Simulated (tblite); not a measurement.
**GFN2-xTB run of [B5NH7]− ([closo-1-(NH3)B5H4]-)**

Aim: the energy change on altering one bond length of [B5NH7]− ([closo-1-(NH3)B5H4]-) at GFN2-xTB, from 2 runs. 

Program for the calculation: tblite 0.8.0.

10 further runs of the same task are left out: 10 set aside as unsound or not needed.

### 1 Starting point

[B5NH7]− has 13 atoms, charge -1, and is taken as a singlet. The shape is that of a GFN2-xTB optimisation.

Bond lengths: B1–B3 1.613 Å, B2–B3 1.612 Å, B1–B4 1.642 Å, B2–B4 1.643 Å, B3–B5 1.613 Å, B4–B5 1.640 Å, B3–N8 1.785 Å, B1–H6 1.234 Å, B2–H7 1.233 Å, N8–H9 1.010 Å, N8–H10 1.009 Å, N8–H11 1.009 Å, B4–H12 1.235 Å, B5–H13 1.234 Å. Some angles: B1–B3–B2 73.1°, B1–B3–B5 73.1°, B1–B3–N8 136.6°, B2–B3–B5 73.1°, B2–B3–N8 136.8°, B5–B3–N8 136.3°, B3–B1–B4 94.1°, B3–B2–B4 94.0°, B1–B4–B2 71.6°, B1–B4–B5 71.6°.

### 2 Energy and gradient at GFN2-xTB

File calc.py:

```python
import json
import numpy as np
from ase import Atoms
from tblite.ase import TBLite
from ase.units import Hartree
from ase.units import Debye

molecule = Atoms(
    symbols=["B", "B", "B", "B", "B", "H", "H", "N", "H", "H", "H", "H", "H"],
    positions=[
        [-0.338600, 0.256530, 1.291210],
        [0.216570, -1.304540, 0.319910],
        [0.236310, 0.216280, -0.214880],
        [-1.206310, -1.126840, 1.122260],
        [-1.295620, -0.285570, -0.282760],
        [-0.190320, 1.037210, 2.235110],
        [0.980840, -2.263440, 0.186260],
        [1.309380, 1.226780, -1.221780],
        [2.143010, 0.685630, -1.399280],
        [1.505790, 2.061890, -0.689900],
        [0.798740, 1.426960, -2.068970],
        [-1.952130, -1.824560, 1.816950],
        [-2.207670, -0.106320, -1.094140],
    ],
)
start = molecule.get_positions()

molecule.calc = TBLite(
    method="GFN2-xTB",
    charge=-1,
    multiplicity=1,
    accuracy=0.1,
    spin_polarization=1.0,
)
print(f"Energy: {molecule.get_potential_energy() / Hartree:.6f} Eh")
print(f"Dipole: {np.linalg.norm(molecule.get_dipole_moment()) / Debye:.4f} D")
print("Charges:", np.round(molecule.get_charges(), 4))
print("Forces (eV/angstrom):")
for a, F in zip(molecule, molecule.get_forces()):
    print(f"{a.symbol:<2} {F[0]:11.6f} {F[1]:11.6f} {F[2]:11.6f}")
json.dump(dict(energy=molecule.get_potential_energy(), forces=molecule.get_forces().tolist(), dipole=molecule.get_dipole_moment().tolist(), charges=molecule.get_charges().tolist(),
               symbols=molecule.get_chemical_symbols(), start=start.tolist(), final=molecule.positions.tolist()), open("results.json", "w"))
```

The run is started by

```bash
$ python calc.py
```

Output:

```text
------------------------------------------------------------
  cycle        total energy    energy error   density error
------------------------------------------------------------
      1     -12.55086291074  -1.2701419E+01   2.9297871E-01
      2     -12.50974102677   4.1121884E-02   1.8723422E-01
      3     -11.80040877644   7.0933225E-01   1.4995426E-01
      4     -12.61847531933  -8.1806654E-01   3.8298688E-02
      5     -12.62211827048  -3.6429512E-03   3.0544537E-02
      6     -12.62325178793  -1.1335175E-03   1.3285331E-02
      7     -12.62378369586  -5.3190793E-04   6.3020269E-03
      8     -12.62450531317  -7.2161731E-04   1.8571811E-03
      9     -12.62450644938  -1.1362059E-06   1.2493273E-03
     10     -12.62450893975  -2.4903735E-06   5.4316845E-04
     11     -12.62451358510  -4.6453460E-06   1.2735732E-04
     12     -12.62451369086  -1.0576683E-07   5.3162670E-05
     13     -12.62451372273  -3.1869043E-08   2.1413887E-05
     14     -12.62451372278  -4.7846171E-11   9.4553475E-06
     15     -12.62451372291  -1.3045209E-10   5.6512860E-06
     16     -12.62451372302  -1.1366730E-10   1.1750041E-06
------------------------------------------------------------

 total:                                   0.019 sec
Energy: -12.624514 Eh
Dipole: 12.7259 D
Charges: [ 0.0378  0.0378 -0.0702 -0.0196  0.0377 -0.3091 -0.3087 -0.271   0.1618
  0.1623  0.1631 -0.3125 -0.3094]
Forces (eV/angstrom):
B     0.000604    0.010081    0.007222
B    -0.004592    0.000657   -0.000694
B     0.006114   -0.011145    0.006682
B     0.006460   -0.006152    0.003363
B    -0.008048    0.005073   -0.011962
H    -0.000623   -0.002687   -0.003209
H     0.000288    0.003896   -0.000999
N     0.006971   -0.004701    0.004255
H    -0.005291   -0.000296   -0.001142
H    -0.003040    0.002370   -0.000670
H     0.001258    0.002361   -0.001920
H     0.002497    0.002430   -0.002878
H    -0.002599   -0.001886    0.001952
```

Wall time 0.42 s (1 thread of Intel Xeon at 2.50GHz (Skylake/Cascade Lake), shared host).

### 3 The distorted shape, same level

File run.py:

```python
import json
import numpy as np
from tblite.interface import Calculator

symbols = ["B", "B", "B", "B", "B", "H", "H", "N", "H", "H", "H", "H", "H"]
numbers = np.array([5, 5, 5, 5, 5, 1, 1, 7, 1, 1, 1, 1, 1])
positions = np.array([
    [-1.255696, 1.407175, 1.451585],
    [-0.700526, -0.153895, 0.480285],
    [-0.680786, 1.366925, -0.054505],
    [-2.123406, 0.023805, 1.282635],
    [-2.212716, 0.865075, -0.122385],
    [-1.107416, 2.187855, 2.395485],
    [0.980840, -2.263440, 0.186260],
    [0.392284, 2.377425, -1.061405],
    [1.225914, 1.836275, -1.238905],
    [0.588694, 3.212535, -0.529525],
    [-0.118356, 2.577605, -1.908595],
    [-2.869226, -0.673915, 1.977325],
    [-3.124766, 1.044325, -0.933765],
]) / 0.5291772  # angstrom to bohr

calculator = Calculator("GFN2-xTB", numbers, positions, charge=-1, uhf=0)
calculator.set("accuracy", 0.1)
calculator.add("spin-polarization", 1.0)
wfn = calculator.singlepoint()

print(f"Energy: {wfn.get('energy') * 627.5095:.8f} kcal/mol")
eps = np.atleast_2d(wfn.get("orbital-energies")) * 27.211386
occ = np.atleast_2d(wfn.get("orbital-occupations"))
filled = occ.sum(axis=0) if eps.shape[0] == 1 else occ[0]
homo = np.nonzero(filled > 0.5)[0].max()
print("  MO   occupation   energy/eV")
for i in range(max(0, homo - 4), min(eps.shape[1], homo + 5)):
    print(f"{i + 1:4d} {filled[i]:10.4f} {eps[0, i]:12.4f}")
mu = wfn.get("dipole") * 2.541746
print(f"Dipole moment: {np.linalg.norm(mu):.4f} D, components " + " ".join(f"{c:.4f}" for c in mu))
q = wfn.get("charges")
g = wfn.get("gradient")
print("atom     charge      dE/dx        dE/dy        dE/dz   (Eh/bohr)")
for i, s in enumerate(symbols):
    print(f"{s:<2}{i + 1:<3} {q[i]:9.4f} {g[i, 0]:12.7f} {g[i, 1]:12.7f} {g[i, 2]:12.7f}")
print(f"gradient norm {np.linalg.norm(g):.6f} Eh/bohr")
out = {k: np.asarray(wfn.get(k)).tolist() for k in ("energy", "gradient", "charges", "dipole", "orbital-energies", "orbital-occupations")}
out.update(symbols=symbols, positions=(positions * 0.529177210903).tolist())
json.dump(out, open("results.json", "w"))
```

The run is started by

```bash
$ python run.py
```

Output:

```text
------------------------------------------------------------
  cycle        total energy    energy error   density error
------------------------------------------------------------
      1     -12.46019954892  -1.2603883E+01   3.0856037E-01
      2     -12.42273706642   3.7462482E-02   1.8884535E-01
      3     -11.60613006624   8.1660700E-01   1.5866172E-01
      4     -12.42355127867  -8.1742121E-01   8.7335721E-02
      5     -12.55858363034  -1.3503235E-01   3.7028989E-02
      6     -12.52227696926   3.6306661E-02   4.7519462E-02
      7     -12.55073083244  -2.8453863E-02   2.9247361E-02
      8     -12.55131941750  -5.8858507E-04   2.2916206E-02
      9     -12.56043251272  -9.1130952E-03   1.1368922E-02
     10     -12.56161572446  -1.1832117E-03   7.8496243E-03
     11     -12.56301216703  -1.3964426E-03   1.9890546E-03
     12     -12.56287117748   1.4098955E-04   2.5255075E-03
     13     -12.56300785300  -1.3667552E-04   7.8133074E-04
     14     -12.56301381911  -5.9661111E-06   5.0508657E-04
     15     -12.56301709170  -3.2725942E-06   2.6267272E-04
     16     -12.56301846209  -1.3703847E-06   4.8822537E-05
     17     -12.56301849676  -3.4672848E-08   1.8027557E-05
     18     -12.56301850250  -5.7394267E-09   5.5198159E-06
     19     -12.56301850323  -7.2919981E-10   5.1525926E-07
------------------------------------------------------------

 total:                                   0.028 sec
Energy: -7883.41345945 kcal/mol
  MO   occupation   energy/eV
  10     1.0000      -4.4258
  11     1.0000      -4.1999
  12     1.0000      -3.1674
  13     1.0000      -3.0285
  14     1.0000      -2.9523
  15     0.0000      -1.3626
  16     0.0000       1.4271
  17     0.0000       1.7901
  18     0.0000       2.3363
Dipole moment: 13.5435 D, components 5.3295 10.3980 -6.8486
atom     charge      dE/dx        dE/dy        dE/dz   (Eh/bohr)
B 1      0.0666   -0.0109028   -0.0051630   -0.0129769
B 2      0.1254    0.0217961   -0.0197252   -0.0063811
B 3     -0.0316   -0.0183642    0.0044814    0.0094844
B 4     -0.0038   -0.0025740    0.0234544   -0.0066294
B 5      0.0664    0.0065474    0.0047117    0.0158727
H 6     -0.2289    0.0038982    0.0068002    0.0097400
H 7     -0.8117    0.0073796   -0.0137314    0.0002227
N 8     -0.2675    0.0070280    0.0059760   -0.0065450
H 9      0.1883    0.0001438    0.0014569   -0.0004221
H 10     0.1776   -0.0006270   -0.0002491    0.0002073
H 11     0.1791   -0.0005381    0.0000677    0.0006296
H 12    -0.2308   -0.0060187   -0.0082211    0.0065071
H 13    -0.2292   -0.0077683    0.0001416   -0.0097093
gradient norm 0.058441 Eh/bohr
```

It took 0.47 s on 1 thread of Intel Xeon at 2.50GHz (Skylake/Cascade Lake), shared host.

### 4 Summary of results

Level: GFN2-xTB.

```
                                                         quantity         value
                                        first shape: total energy  -12.62451 Eh
                            first shape: largest force on an atom    0.015 eV/Å
                                    distorted shape: total energy  -12.56302 Eh
                                     distorted shape: HOMO energy      -2.95 eV
                                     distorted shape: LUMO energy      -1.36 eV
                                   distorted shape: HOMO–LUMO gap       1.59 eV
                        distorted shape: largest force on an atom    1.547 eV/Å
energy change with the B2–H7 bond stretched from 1.233 to 2.714 Å      1.673 eV
```

In words: With the B2–H7 bond stretched from 1.233 to 2.714 Å the energy rises by 1.67 eV (161 kJ/mol).
